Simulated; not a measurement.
# Ti2Se: a trial structure relaxed, part 3 of 3

Where does Ti2Se go from the start given, anti-CaC2 type (I4/mmm, No. 139)?

DFT PBE, scalar-relativistic, plane waves, PAW.

### Step 4. Full relaxation

Input file input.yaml:

```yaml
crystal:
  lattice:
    - [-1.6837755709, 1.6837755709, 4.2867423987]
    - [1.6837755709, -1.6837755709, 4.2867423987]
    - [1.6837755709, 1.6837755709, -4.2867423987]
  atoms:
    - { symbol: Ti, position: [0.6623156979, 0.6623156979, 0.0] }
    - { symbol: Ti, position: [0.3376843021, 0.3376843021, 0.0] }
    - { symbol: Se, position: [0.0, 0.0, 0.0] }
basis:
  ecutwfc: 420
kpoints:
  mp_grid: { grid: [20, 20, 20] }
hamiltonian:
  xc: pbe
scf:
  occupations: { method: gaussian, width: 0.1 }
output:
  forces: true
  stress: true
  eigenvalues: true
relax:
  adjacent_minimum: "off"
  f_tol: 0.01
  max_steps: 80
  cell: { stress_tol: 0.05 }
```

Started as:

```bash
> dft run input.yaml --threads 1 --pin off --max-ram 2560MiB --backend cpu --events-out ev --progress --plain --runs-dir out
```

Output:

```text
Warning: RAYON_NUM_THREADS=1 ignored (pool sized by the plan → 1); use --threads N
basis.fft_grid_basis auto: the FFT boxes are laid along the combinations [[1, 0, 1], [0, 1, 1], [0, 0, 1]] of the cell's own vectors, 3.368, 3.368 and 4.904 Å long. The dense box has 24×24×36 points. Along the cell's own vectors, as sized, it would have 36×36×36, 2.25 times as many. Of the 16 symmetry operations that the crystal satisfies within crystal.symmetry.tolerance (time reversal apart; of a slab, those that keep its plane) the dense box along the cell's own vectors carries 16, and the one as laid loses 12 of those. basis.fft_grid_basis: typed keeps the cell's own vectors: state it where this run's energies or levels are differenced outside the engine with another run's, or held beside a run that keeps those vectors.
Engine: dft, aarch64-unknown-linux-gnu
Pseudopotentials: kind: paw
Pseudopotential: Ti, paw, valence charge 12, recommended cutoff 420 eV (normal), Ti.paw
Pseudopotential: Se, paw, valence charge 16, recommended cutoff 420 eV (normal), Se.paw
Functional definition: PBE
  parameter kappa = 0.804
  parameter beta = 0.06672455060314922
  exchange = pbe_x(kappa = kappa, mu = beta*pi^2/3)
  correlation = pbe_c(beta = beta)
Crystal: 3 atoms, lattice volume = 48.613 Å³
Basis set: ecut = 420 eV, 947 PW (Γ), FFT grids on a1+a3, a2+a3, a3, exchange–correlation on 48×48×72 points (8 copies of the dense FFT grid, shifted against one another)
Bands: 24, of which v1, the nominal top of the filled ones, is band 20 counted from 1 (19 counted from 0)
Symmetry: 16 space group operations
Space group: I4/mmm (ITA 139), of the structure as read, at distance tolerance 3.6e-5 Å
k-points: 641 of 8000
Non-local potential: Ti, projectors of the file, l = 0: 3, l = 1: 2, l = 2: 3, l = 3: 1
Non-local potential: Se, projectors of the file, l = 0: 2, l = 1: 2, l = 2: 3, l = 3: 1
PAW form: soft (Blöchl's): semilocal exchange-correlation on the pseudo side does not see the compensation charge
PAW one-centre angular grid: Ti, 590 points (default); XC on 64 Gauss nodes
PAW one-centre angular grid: Se, 590 points (default); XC on 64 Gauss nodes
Initial density: superposition of atomic densities (neutral atoms: chi_scale 0, normalization atom), corrected by the library's trained network
Initial wavefunctions: pseudopotential atomic-orbital guess
Functional: x = pbe(κ = 0.804, μ = 0.2195149727645171), c = pbe(β = 0.06672455060314922)
SCF iter   1: F=—  HF=-10470.113920 eV  |F-HF|=—  |Δ(HF+E_count)|=         —  Δρ=8.23e-3  dr2=4.22e-2  ethr=1.77e-3  ⟨swp⟩=4.8  Hψ=54275  notcnv=0
preconditioner: auto → Kerker (q_TF=auto, 2.641 Å⁻¹)  [metal: Δε(μ)=0.000 eV  Ē_g=5.912 eV  σ=0.100 eV  W_gap=0.00  n_scr=14 (ndim 8)  ℏωp=19.9 eV  f_vac=0.000  D(μ)=2.34/eV (n_scr^D=24)]
SCF iter   2: F=—  HF=-10470.107329 eV  |F-HF|=—  |Δ(HF+E_count)|=   6.59e-3  Δρ=4.55e-3  dr2=1.52e-2  ethr=1.05e-4  ⟨swp⟩=1.1  Hψ=20552  notcnv=0
SCF iter   3: F=—  HF=-10470.104219 eV  |F-HF|=—  |Δ(HF+E_count)|=   3.11e-3  Δρ=7.97e-4  dr2=5.10e-4  ethr=3.79e-5  ⟨swp⟩=2.0  Hψ=18947  notcnv=0
SCF iter   4: F=—  HF=-10470.104125 eV  |F-HF|=—  |Δ(HF+E_count)|=   9.37e-5  Δρ=2.09e-4  dr2=1.85e-5  ethr=1.28e-6  ⟨swp⟩=2.0  Hψ=19612  notcnv=0
SCF iter   5: F=—  HF=-10470.104131 eV  |F-HF|=—  |Δ(HF+E_count)|=   5.65e-6  Δρ=5.96e-5  dr2=1.85e-6  ethr=4.63e-8  ⟨swp⟩=2.0  Hψ=26938  notcnv=0
SCF iter   6: F=—  HF=-10470.104130 eV  |F-HF|=—  |Δ(HF+E_count)|=   7.54e-7  Δρ=2.53e-5  dr2=2.30e-7  ethr=4.63e-9  ⟨swp⟩=2.0  Hψ=26764  notcnv=0
SCF iter   7: F=-10470.104130 eV  HF=-10470.104130 eV  |F-HF|=4.83e-9  |Δ(HF+E_count)|=   2.40e-9  Δρ=6.96e-6  dr2=1.85e-8  ethr=2.50e-10  ⟨swp⟩=4.3  Hψ=56602  notcnv=0
SCF 1 converged in 7 iterations: F = -10470.104130 eV  dr2 = 1.85e-8
relax step   1: F+E_penalty+E_count = -10470.10413012 eV  Δ(F+E_penalty+E_count) = +0.000e0 eV  max|allowed force component| = 4.141e-2 eV/Å  Δτ_max = 0.0000 Å  P = -0.034 GPa  Ω = 48.613 Å³  (7 SCF iters, dr2 threshold 1.00e-7 eV, accepted)
Crystal: 3 atoms, lattice volume = 48.541 Å³
Basis set: ecut = 420 eV, 963 PW (Γ), FFT grids on a1+a3, a2+a3, a3, exchange–correlation on 48×48×72 points (8 copies of the dense FFT grid, shifted against one another)
Initial density: handed on by an earlier stage of this run
Initial wavefunctions: those handed on with the density
iter 1 solved again at ethr=5.23e-6 eV; its pass at ethr=3.10e-3 eV (dr2=2.09e-3 eV) is discarded
SCF iter   1: F=—  HF=-10470.104962 eV  |F-HF|=—  |Δ(HF+E_count)|=         —  Δρ=1.57e-3  dr2=2.16e-3  ethr=5.23e-6  ⟨swp⟩=2.0  Hψ=82707  notcnv=0
preconditioner: auto → Kerker (q_TF=auto, 2.642 Å⁻¹)  [metal: Δε(μ)=0.000 eV  Ē_g=5.930 eV  σ=0.100 eV  W_gap=0.00  n_scr=10 (ndim 8)  ℏωp=19.9 eV  f_vac=0.000  D(μ)=2.36/eV (n_scr^D=24)]
SCF iter   2: F=—  HF=-10470.104566 eV  |F-HF|=—  |Δ(HF+E_count)|=   3.96e-4  Δρ=8.29e-4  dr2=7.77e-4  ethr=5.23e-6  ⟨swp⟩=1.1  Hψ=15465  notcnv=0
SCF iter   3: F=—  HF=-10470.104349 eV  |F-HF|=—  |Δ(HF+E_count)|=   2.17e-4  Δρ=1.50e-4  dr2=2.62e-5  ethr=1.94e-6  ⟨swp⟩=2.0  Hψ=18716  notcnv=0
SCF iter   4: F=—  HF=-10470.104348 eV  |F-HF|=—  |Δ(HF+E_count)|=   5.01e-7  Δρ=5.19e-5  dr2=1.81e-6  ethr=6.54e-8  ⟨swp⟩=2.0  Hψ=24912  notcnv=0
iter 5 did not close the SCF: its close was put off for the readings that it lacked (scf_convergence_deferred on its scf_iter line)
SCF iter   5: F=-10470.104347 eV  HF=-10470.104348 eV  |F-HF|=1.39e-7  |Δ(HF+E_count)|=   4.66e-7  Δρ=2.33e-5  dr2=2.15e-7  ethr=4.52e-9  ⟨swp⟩=2.0  Hψ=26932  notcnv=0
SCF iter   6: F=-10470.104348 eV  HF=-10470.104348 eV  |F-HF|=4.89e-9  |Δ(HF+E_count)|=   6.80e-8  Δρ=7.22e-6  dr2=2.13e-8  ethr=5.37e-10  ⟨swp⟩=2.1  Hψ=56268  notcnv=0
SCF 2 converged in 6 iterations: F = -10470.104348 eV  dr2 = 2.13e-8
relax step   2: F+E_penalty+E_count = -10470.10434753 eV  Δ(F+E_penalty+E_count) = -2.174e-4 eV  max|allowed force component| = 1.788e-2 eV/Å  Δτ_max = 0.0041 Å  P = +0.175 GPa  Ω = 48.541 Å³  energy of the carried Pulay correction = +8.316e-6 eV  (6 SCF iters, dr2 threshold 3.00e-7 eV, accepted)
Crystal: 3 atoms, lattice volume = 48.598 Å³
iter 1 solved again at ethr=7.45e-7 eV; its pass at ethr=3.10e-3 eV (dr2=2.98e-4 eV) is discarded
SCF iter   1: F=—  HF=-10470.104625 eV  |F-HF|=—  |Δ(HF+E_count)|=         —  Δρ=5.79e-4  dr2=3.12e-4  ethr=7.45e-7  ⟨swp⟩=2.3  Hψ=83077  notcnv=0
preconditioner: auto → Kerker (q_TF=auto, 2.641 Å⁻¹)  [metal: Δε(μ)=0.003 eV  Ē_g=5.936 eV  σ=0.100 eV  W_gap=0.02  n_scr=10 (ndim 8)  ℏωp=19.9 eV  f_vac=0.000  D(μ)=2.35/eV (n_scr^D=24)]
SCF iter   2: F=—  HF=-10470.104570 eV  |F-HF|=—  |Δ(HF+E_count)|=   5.57e-5  Δρ=3.10e-4  dr2=1.14e-4  ethr=7.45e-7  ⟨swp⟩=1.1  Hψ=15433  notcnv=0
SCF iter   3: F=—  HF=-10470.104544 eV  |F-HF|=—  |Δ(HF+E_count)|=   2.53e-5  Δρ=5.69e-5  dr2=3.95e-6  ethr=2.85e-7  ⟨swp⟩=2.0  Hψ=18892  notcnv=0
iter 4 did not close the SCF: its close was put off for the readings that it lacked (scf_convergence_deferred on its scf_iter line)
SCF iter   4: F=-10470.104543 eV  HF=-10470.104543 eV  |F-HF|=7.45e-8  |Δ(HF+E_count)|=   1.20e-6  Δρ=1.84e-5  dr2=1.64e-7  ethr=9.88e-9  ⟨swp⟩=2.0  Hψ=19065  notcnv=0
iter 5 did not close the SCF: its close was put off for the readings that it lacked (scf_convergence_deferred on its scf_iter line)
SCF iter   5: F=-10470.104543 eV  HF=-10470.104543 eV  |F-HF|=2.52e-8  |Δ(HF+E_count)|=   1.24e-8  Δρ=6.88e-6  dr2=1.85e-8  ethr=4.10e-10  ⟨swp⟩=2.0  Hψ=26964  notcnv=0
SCF iter   6: F=-10470.104543 eV  HF=-10470.104543 eV  |F-HF|=6.68e-10  |Δ(HF+E_count)|=   1.10e-8  Δρ=1.88e-6  dr2=1.60e-9  ethr=4.63e-11  ⟨swp⟩=2.0  Hψ=49211  notcnv=0
SCF 3 converged in 6 iterations: F = -10470.104543 eV  dr2 = 1.60e-9
relax step   3: F+E_penalty+E_count = -10470.10454314 eV  Δ(F+E_penalty+E_count) = -1.956e-4 eV  max|allowed force component| = 2.569e-3 eV/Å  Δτ_max = 0.0013 Å  P = +0.019 GPa  Ω = 48.598 Å³  energy of the carried Pulay correction = +1.764e-6 eV  (6 SCF iters, dr2 threshold 3.00e-7 eV, accepted)
Initial wavefunctions: pseudopotential atomic-orbital guess (no wavefunctions were taken with the density)
iter 1 solved again at ethr=4.81e-9 eV; its pass at ethr=3.10e-3 eV (dr2=1.93e-6 eV) is discarded
SCF iter   1: F=—  HF=-10470.104526 eV  |F-HF|=—  |Δ(HF+E_count)|=         —  Δρ=6.65e-5  dr2=4.61e-8  ethr=4.81e-9  ⟨swp⟩=3.0  Hψ=101019  notcnv=0
preconditioner: auto → Kerker (q_TF=auto, 2.641 Å⁻¹)  [metal: Δε(μ)=0.001 eV  Ē_g=5.933 eV  σ=0.100 eV  W_gap=0.01  n_scr=10 (ndim 8)  ℏωp=19.9 eV  f_vac=0.000  D(μ)=2.35/eV (n_scr^D=24)]
SCF iter   2: F=—  HF=-10470.104538 eV  |F-HF|=—  |Δ(HF+E_count)|=   1.15e-5  Δρ=3.38e-5  dr2=1.23e-8  ethr=1.15e-10  ⟨swp⟩=1.0  Hψ=15406  notcnv=0
SCF iter   3: F=—  HF=-10470.104540 eV  |F-HF|=—  |Δ(HF+E_count)|=   1.69e-6  Δρ=7.58e-7  dr2=1.80e-10  ethr=3.07e-11  ⟨swp⟩=1.0  Hψ=15420  notcnv=0
SCF iter   4: F=—  HF=-10470.104540 eV  |F-HF|=—  |Δ(HF+E_count)|=  3.42e-10  Δρ=3.48e-7  dr2=6.21e-11  ethr=1.00e-12  ⟨swp⟩=2.0  Hψ=24999  notcnv=0
iter 5 did not close the SCF: its close was put off for the readings that it lacked (scf_convergence_deferred on its scf_iter line)
SCF iter   5: F=-10470.104540 eV  HF=-10470.104540 eV  |F-HF|=1.82e-12  |Δ(HF+E_count)|=  2.91e-11  Δρ=6.93e-8  dr2=2.44e-12  ethr=1.00e-12  ⟨swp⟩=1.0  Hψ=15384  notcnv=0
iter 6 did not close the SCF: its close was put off for the readings that it lacked (scf_convergence_deferred on its scf_iter line)
SCF iter   6: F=-10470.104540 eV  HF=-10470.104540 eV  |F-HF|=1.82e-12  |Δ(HF+E_count)|=  3.64e-12  Δρ=1.99e-8  dr2=1.33e-13  ethr=1.00e-12  ⟨swp⟩=1.0  Hψ=15384  notcnv=0
iter 7 did not close the SCF: its close was put off for the readings that it lacked (scf_convergence_deferred on its scf_iter line)
SCF iter   7: F=-10470.104540 eV  HF=-10470.104540 eV  |F-HF|=3.64e-12  |Δ(HF+E_count)|=    0.00e0  Δρ=4.94e-9  dr2=8.68e-15  ethr=1.00e-12  ⟨swp⟩=1.0  Hψ=15384  notcnv=0
iter 8 did not close the SCF: its close was put off for the readings that it lacked (scf_convergence_deferred on its scf_iter line)
SCF iter   8: F=-10470.104540 eV  HF=-10470.104540 eV  |F-HF|=0.00e0  |Δ(HF+E_count)|=  1.82e-12  Δρ=1.34e-9  dr2=8.00e-16  ethr=1.00e-12  ⟨swp⟩=1.0  Hψ=15384  notcnv=0
SCF iter   9: F=-10470.104540 eV  HF=-10470.104540 eV  |F-HF|=1.82e-12  |Δ(HF+E_count)|=  1.82e-12  Δρ=2.71e-10  dr2=4.93e-17  ethr=1.00e-12  ⟨swp⟩=2.0  Hψ=40629  notcnv=0
SCF 4 converged in 9 iterations: F = -10470.104540 eV  dr2 = 4.93e-17
relax step   4: F+E_penalty+E_count = -10470.10453966 eV  Δ(F+E_penalty+E_count) = +3.483e-6 eV  max|allowed force component| = 2.597e-3 eV/Å  Δτ_max = 0.0000 Å  P = +0.019 GPa  Ω = 48.598 Å³  stress off target by 2.38e-2 GPa  SCF on the basis re-selected at this cell (its energy is not comparable with the rows above)  (9 SCF iters)
basis re-selected at this cell: Δ(F+E_penalty+E_count) = +3.483e-6 eV, ΔP = +0.000 GPa vs the last step (what re-selecting the basis moved, of the pressure what is left beyond the Pulay correction that the steps carried, after the strain that the cell walked since its last selection, with what the two solves' SCF thresholds leave and, on support functions, any second-order correction that the steps lacked; it is no measure of the basis error at this ecutwfc). This SCF's stress stands 2.38e-2 GPa from its target on what of the cell is left free (relax.cell.stress_tol is 5.00e-2 GPa) and its largest allowed force component is 2.60e-3 eV/Å (relax.f_tol is 1.00e-2 eV/Å): within both
SCF converged after 9 iterations
Free energy (F): -10470.104540 eV
Harris-Foulkes:  -10470.104540 eV  (|F-HF|=1.82e-12)
Internal energy: -10470.092794 eV  (E = F + TS)
E sigma→0 (E₀):  -10470.098667 eV
Entropy (-TS):   -0.011746 eV (-3.915 meV/atom)
Fermi energy:    15.459128 eV
--- Per-component energies (eV) ---
  E_band       = -569.197715
  E_kinetic    = 668.686004
  E_local      = -3477.102935  (includes V_loc(G=0)·N_el)
  E_nonlocal   = -575.993235
  E_hartree    = 1643.679458
  E_xc         = -301.209418
  E_vxc        = -345.087408  (∫ρ·V_xc dr)
  E_paw        = -4009.184223  (= ΣΔE_a)
  E_vpaw       = -127.058759  (= ΣTr[D̂ρ^β])
  E_aug_tail   = -0.000297  (compensation charges beyond the density's cutoff)
  E_ewald      = -4418.968147
  E_smearing   = -0.011746  (= −TS)
  E_closure    = 0.000000  (closes the sum)
  Σ components = -10470.104540   (vs F -10470.104540, Δ=0.00e0)
--- Forces (eV/Å), atoms counted from 1 ---
  atom   1  Ti     0.00000000     0.00000000     0.00259697
  atom   2  Ti     0.00000000     0.00000000    -0.00259697
  atom   3  Se     0.00000000    -0.00000000     0.00000000
  max |Σ_I F_I| component: 1.73e-18 eV/Å
--- Stress (GPa, compression-positive) ---
        0.023839       0.000000       0.000000
        0.000000       0.023839       0.000000
        0.000000      -0.000000       0.008819
  P = ⅓ Tr σ = 0.0188 GPa (0.188 kbar)
--- Band table (eV; the first three rows and the last of 641) ---
  k-point 0: bands = ["-41.5358", "-41.3815", "-33.8530", "-33.8446", "-33.8446", "-33.8108", "-33.8102", "-17.8953", "-17.8934", "-17.8934", "-17.6556", "-17.6556", "-17.4366", "-0.2149", "9.3832", "12.1588", "12.1588", "13.2814", "13.6609", "15.2408", "15.8209", "16.0859", "16.4114", "16.4114"]
  k-point 1: bands = ["-41.5339", "-41.3826", "-33.8530", "-33.8446", "-33.8446", "-33.8107", "-33.8103", "-17.8979", "-17.8968", "-17.8909", "-17.6606", "-17.6564", "-17.4352", "-0.1751", "9.4255", "11.8942", "11.9721", "13.4839", "13.6804", "15.4354", "15.8595", "16.1622", "16.3513", "16.4133"]
  k-point 2: bands = ["-41.5286", "-41.3859", "-33.8528", "-33.8447", "-33.8446", "-33.8104", "-33.8104", "-17.9065", "-17.9060", "-17.8830", "-17.6744", "-17.6587", "-17.4318", "-0.0595", "9.5471", "11.4040", "11.5309", "13.7387", "13.7854", "15.8332", "15.8875", "16.1509", "16.4198", "16.5203"]
  k-point 640: bands = ["-41.5023", "-41.4155", "-33.8529", "-33.8446", "-33.8446", "-33.8108", "-33.8102", "-17.9250", "-17.9250", "-17.7178", "-17.6279", "-17.6235", "-17.6235", "0.0901", "8.0278", "12.5290", "12.5290", "12.9564", "13.6263", "16.0673", "16.1890", "16.1890", "16.5085", "17.5466"]
--- Relaxed structure (3 steps of the walk, 3 accepted, 1 SCFs on fresh bases) ---
  F+E_penalty+E_count = -10470.10453966 eV   max|allowed force component| = 2.597e-3 eV/Å   (the final SCF, on the basis selected at the relaxed cell)
  cell:  # Å, volume = 48.5979 Å³
    - [-1.6814293214443459, 1.6814293214443459, 4.297349532478866]
    - [1.6814293214443459, -1.6814293214443459, 4.297349532478866]
    - [1.6814293214443459, 1.6814293214443459, -4.297349532478866]
  atoms:
    - { symbol: Ti, position: [0.6626367566243898, 0.6626367566243898, 8.611930136436841e-36] }
    - { symbol: Ti, position: [0.33736324337561036, 0.33736324337561036, 8.283607132490375e-36] }
    - { symbol: Se, position: [-8.430661106938301e-21, -8.430661106938313e-21, -1.7946596902451995e-35] }
```

Wall time 3.4 min (1 thread of Arm Neoverse V1, shared host); peak memory 0.83 GiB.

Relaxation path:

| step | E - E(step 1) (eV/cell) | largest force component (eV/Å) | pressure (GPa) | volume (Å³) |
| --- | --- | --- | --- | --- |
| 1 | 0.0000 | 0.0414 | -0.03 | 48.61 |
| 2 | -0.0002 | 0.0179 | 0.17 | 48.54 |
| 3 | -0.0004 | 0.0026 | 0.02 | 48.60 |
| 4 | -0.0004 | 0.0026 | 0.02 | 48.60 |

Step 1 is the start. Step 4 repeats the geometry before it on a plane-wave basis chosen anew for that cell, so its energy need not be comparable with the rows above.

Lengths and angles in the start's conventional setting:

|  | before | after | change |
| --- | --- | --- | --- |
| a (Å) | 3.368 | 3.363 | -0.1 % |
| b (Å) | 3.368 | 3.363 | -0.1 % |
| c (Å) | 8.573 | 8.595 | +0.2 % |
| volume (Å³/atom) | 16.20 | 16.20 | 0.0 % |
| shortest distance (Å) | 2.758 | 2.758 | 0.0 % |
| space group (0.01 Å) | I4/mmm | I4/mmm | same |

Forces and stress were held to the start's 16 operations: a distortion of lower symmetry was not tested.

### Step 5. Results

What follows sums up all 3 parts. Changes of volume or cell count from the first structure of part 1.

Formation energies count from the elements, computed with the same settings in runs not shown here.

```
                          quantity                                                                      value
               cell (conventional)  a = 3.363 Å, b = 3.363 Å, c = 8.595 Å, α = 90.00°, β = 90.00°, γ = 90.00°
                       space group                                                           I4/mmm (No. 139)
                            volume                                                              16.20 Å³/atom
                   gap on the mesh                                                               none (metal)
formation energy from the elements                                                             -0.562 eV/atom
```

In words: The space group stayed I4/mmm, and from the first guess the volume went from 19.37 to 16.20 Å³/atom. With -0.56 eV/atom it lies under the elements, which doesn't yet make it stable against other compounds of them. Where forces pass 15 eV/Å atoms stand far too close, the PAW spheres overlap strongly and those numbers are rough.
